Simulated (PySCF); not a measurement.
# C₆H₅Cl: a tour of settings, part 2 of 2

PySCF 2.14.0. Atoms count from 0. Earlier steps stand in the parts before.

## (6) Indirect couplings: PBE0/LANL2DZ

The job: settings as JSON, then the geometry in Å.

```
{"job": {"kind": "j", "xc": "PBE0", "basis": "LANL2DZ", "grid": 0, "scf": {"max_cycle": 92}}, "charge": 0, "multiplicity": 1}
C     -3.325166     0.178780     0.401622
C     -1.896585     0.084287     0.242057
C     -0.699474     0.006114     0.108760
C      0.646282    -0.084197    -0.040446
C      1.838149    -0.218542    -0.184912
C      3.260704    -0.302573    -0.338605
Cl     4.032670     1.306201    -0.021479
H     -3.701338    -0.697035     0.931448
H     -3.577111     1.072163     0.973791
H     -3.808608     0.236174    -0.574166
H      3.534670    -0.581043    -1.357978
H      3.697004    -1.001013     0.378012
```

Level: PBE0/LANL2DZ indirect spin-spin coupling, non-relativistic, gas phase.

What it wrote:

```text
final grid: 11240 points
cycle   1  E = -240.7260126918  dE =  4.496e+00  |g| = 2.468e+00  |ddm| = 6.396e+00
cycle   2  E = -196.5380776846  dE =  4.419e+01  |g| = 5.622e+00  |ddm| = 1.086e+02
cycle   3  E = -244.4936800505  dE = -4.796e+01  |g| = 2.090e+00  |ddm| = 1.083e+02
cycle   4  E = -245.6621607335  dE = -1.168e+00  |g| = 1.211e+00  |ddm| = 3.785e+00
cycle   5  E = -246.0171451353  dE = -3.550e-01  |g| = 6.633e-01  |ddm| = 2.066e+00
cycle   6  E = -246.1296428028  dE = -1.125e-01  |g| = 2.858e-01  |ddm| = 8.713e-01
cycle   7  E = -246.1481136859  dE = -1.847e-02  |g| = 1.207e-01  |ddm| = 3.257e-01
cycle   8  E = -246.1518737077  dE = -3.760e-03  |g| = 2.847e-02  |ddm| = 1.379e-01
cycle   9  E = -246.1520984173  dE = -2.247e-04  |g| = 5.028e-03  |ddm| = 3.695e-02
cycle  10  E = -246.1521037098  dE = -5.292e-06  |g| = 3.437e-03  |ddm| = 1.047e-02
cycle  11  E = -246.1521076695  dE = -3.960e-06  |g| = 6.446e-04  |ddm| = 5.759e-03
cycle  12  E = -246.1521078169  dE = -1.474e-07  |g| = 1.669e-04  |ddm| = 1.116e-03
cycle  13  E = -246.1521078257  dE = -8.854e-09  |g| = 2.448e-05  |ddm| = 2.489e-04
cycle  14  E = -246.1521078259  dE = -2.055e-10  |g| = 7.796e-06  |ddm| = 3.799e-05
converged SCF energy = -246.1521078259

Indirect spin-spin couplings (Hz)
  i      j    bonds     total        FC       PSO       DSO        SD
  0 C    1 C    1     84.896    86.901    -2.187     0.182         -
  0 C    2 C    2      8.656     9.080    -0.289    -0.135         -
  0 C    3 C    3      4.313     4.390    -0.011    -0.065         -
  0 C    4 C    4     -2.783    -3.075     0.344    -0.052         -
  0 C    5 C    5      0.691     0.718     0.006    -0.033         -
  0 C    7 H    1    149.934   148.470     0.808     0.656         -
  0 C    8 H    1    150.029   148.566     0.804     0.658         -
  0 C    9 H    1    150.129   148.669     0.804     0.656         -
  0 C   10 H    6     -1.305    -1.223     0.035    -0.117         -
  0 C   11 H    6     -1.305    -1.222     0.035    -0.117         -
  1 C    2 C    1    201.864   195.906     5.778     0.180         -
  1 C    3 C    2      7.115     9.132    -1.888    -0.128         -
  1 C    4 C    3     23.083    14.863     8.317    -0.097         -
  1 C    5 C    4     -2.772    -2.738     0.018    -0.052         -
  1 C    7 H    2    -16.848   -16.567    -0.090    -0.191         -
  1 C    8 H    2    -16.918   -16.646    -0.084    -0.189         -
  1 C    9 H    2    -16.831   -16.541    -0.098    -0.192         -
  1 C   10 H    5      4.653     4.598     0.230    -0.176         -
  1 C   11 H    5      4.651     4.597     0.230    -0.176         -
  2 C    3 C    1    177.732   180.201    -2.717     0.248         -
  2 C    4 C    2      7.366     9.352    -1.863    -0.123         -
  2 C    5 C    3      4.134     4.136     0.061    -0.062         -
  2 C    7 H    3      9.119     9.138     0.372    -0.391         -
  2 C    8 H    3      9.151     9.172     0.369    -0.390         -
  2 C    9 H    3      9.135     9.155     0.372    -0.391         -
  2 C   10 H    4     -5.964    -5.792     0.028    -0.200         -
  2 C   11 H    4     -5.960    -5.788     0.028    -0.200         -
  3 C    4 C    1    208.073   201.704     6.179     0.190         -
  3 C    5 C    2      9.821    10.311    -0.362    -0.128         -
  3 C    7 H    4     -6.748    -6.560     0.014    -0.203         -
  3 C    8 H    4     -6.818    -6.628     0.012    -0.202         -
  3 C    9 H    4     -6.738    -6.550     0.015    -0.203         -
  3 C   10 H    3      8.613     8.561     0.439    -0.387         -
  3 C   11 H    3      8.611     8.559     0.439    -0.387         -
  4 C    5 C    1     93.715    95.944    -2.427     0.199         -
  4 C    7 H    5      5.348     5.257     0.261    -0.170         -
  4 C    8 H    5      5.382     5.287     0.269    -0.175         -
  4 C    9 H    5      5.321     5.229     0.264    -0.172         -
  4 C   10 H    2    -14.161   -13.844    -0.147    -0.170         -
  4 C   11 H    2    -14.150   -13.833    -0.147    -0.170         -
  5 C    7 H    6     -1.251    -1.165     0.028    -0.113         -
  5 C    8 H    6     -1.165    -1.075     0.025    -0.115         -
  5 C    9 H    6     -1.522    -1.435     0.026    -0.114         -
  5 C   10 H    1    173.788   173.033     0.064     0.691         -
  5 C   11 H    1    173.681   172.926     0.064     0.691         -
  7 H    8 H    2    -21.818   -20.148     1.068    -2.739         -
  7 H    9 H    2    -21.504   -19.830     1.069    -2.743         -
  7 H   10 H    7      0.818     1.138     0.115    -0.434         -
  7 H   11 H    7      2.674     2.935     0.077    -0.338         -
  8 H    9 H    2    -21.645   -19.972     1.069    -2.742         -
  8 H   10 H    7      1.640     1.989     0.131    -0.480         -
  8 H   11 H    7      0.565     0.887     0.113    -0.435         -
  9 H   10 H    7      3.043     3.306     0.077    -0.339         -
  9 H   11 H    7      2.259     2.606     0.132    -0.479         -
 10 H   11 H    2    -20.052   -18.416     1.028    -2.663         -
```

Run time: 4.1 s. Hardware: 1 thread of Arm Neoverse V2, shared host; peak memory 0.53 GiB.

A normal end doesn't make this result sound: grid level 0 is too coarse; the basis LANL2DZ leaves the core to a potential or lacks core functions, which properties at the nuclei need. Its HOMO lies at -7.10 eV, against -9.27 eV in step 3 (wB97X/def2-TZVP), a different level, so the two don't compare directly.

## (7) Comparing the runs: spin-spin couplings

Couplings (Hz), each a mean over the pairs like the one named, with basis size and wall time:

```
              run  C3–C4  C1–C2  C2–C3  C5–H10  C0–H7  C4–C5  C0–C1  functions  time
  wB97X/def2-TZVP  215.1  209.4  171.9   138.0  115.3   80.5   67.4        253  63 s
KT2/6-311+G(2d,p)  192.7  189.1  149.4   145.4  118.6   60.0   49.9        227  31 s
```

## (8) Outcome

This closing draws on all 2 parts.

```
                                                                                  quantity                                                                                       value
shieldings of C, H (CAM-B3LYP/aug-cc-pVDZ, chloroform, a mean where the table joins atoms)  C1 115.4, C3 124.4, C4 128.3, C2 137.7, C5 159.0, C0 193.2, H10 27.2, H7 29.7 ppm and more
                                           largest coupling of the table (wB97X/def2-TZVP)                                                                     1J(C,C) C3–C4, 215.1 Hz
                                                   range of J(C3,C4), mean over like pairs                                                                           192.7 to 215.1 Hz
                                                             property runs in this session                                             5, of which 1 failed and 1 gave unsound results
```

**Reading.** Single values in the summary come from the first sound run of each kind (CAM-B3LYP/aug-cc-pVDZ; wB97X/def2-TZVP), which need not be the best level. At CAM-B3LYP/aug-cc-pVDZ: The largest span, 507 ppm, is at Cl6, where the paramagnetic term is -315 ppm. Of the pairs tabulated at wB97X/def2-TZVP, C3–C4 couples most strongly (215.1 Hz; Fermi contact 205.4 Hz). The coupling C3–C4, as a mean over pairs of its kind, runs from 192.7 Hz (KT2/6-311+G(2d,p)) to 215.1 Hz (wB97X/def2-TZVP). Couplings from bases without tight functions are rough.
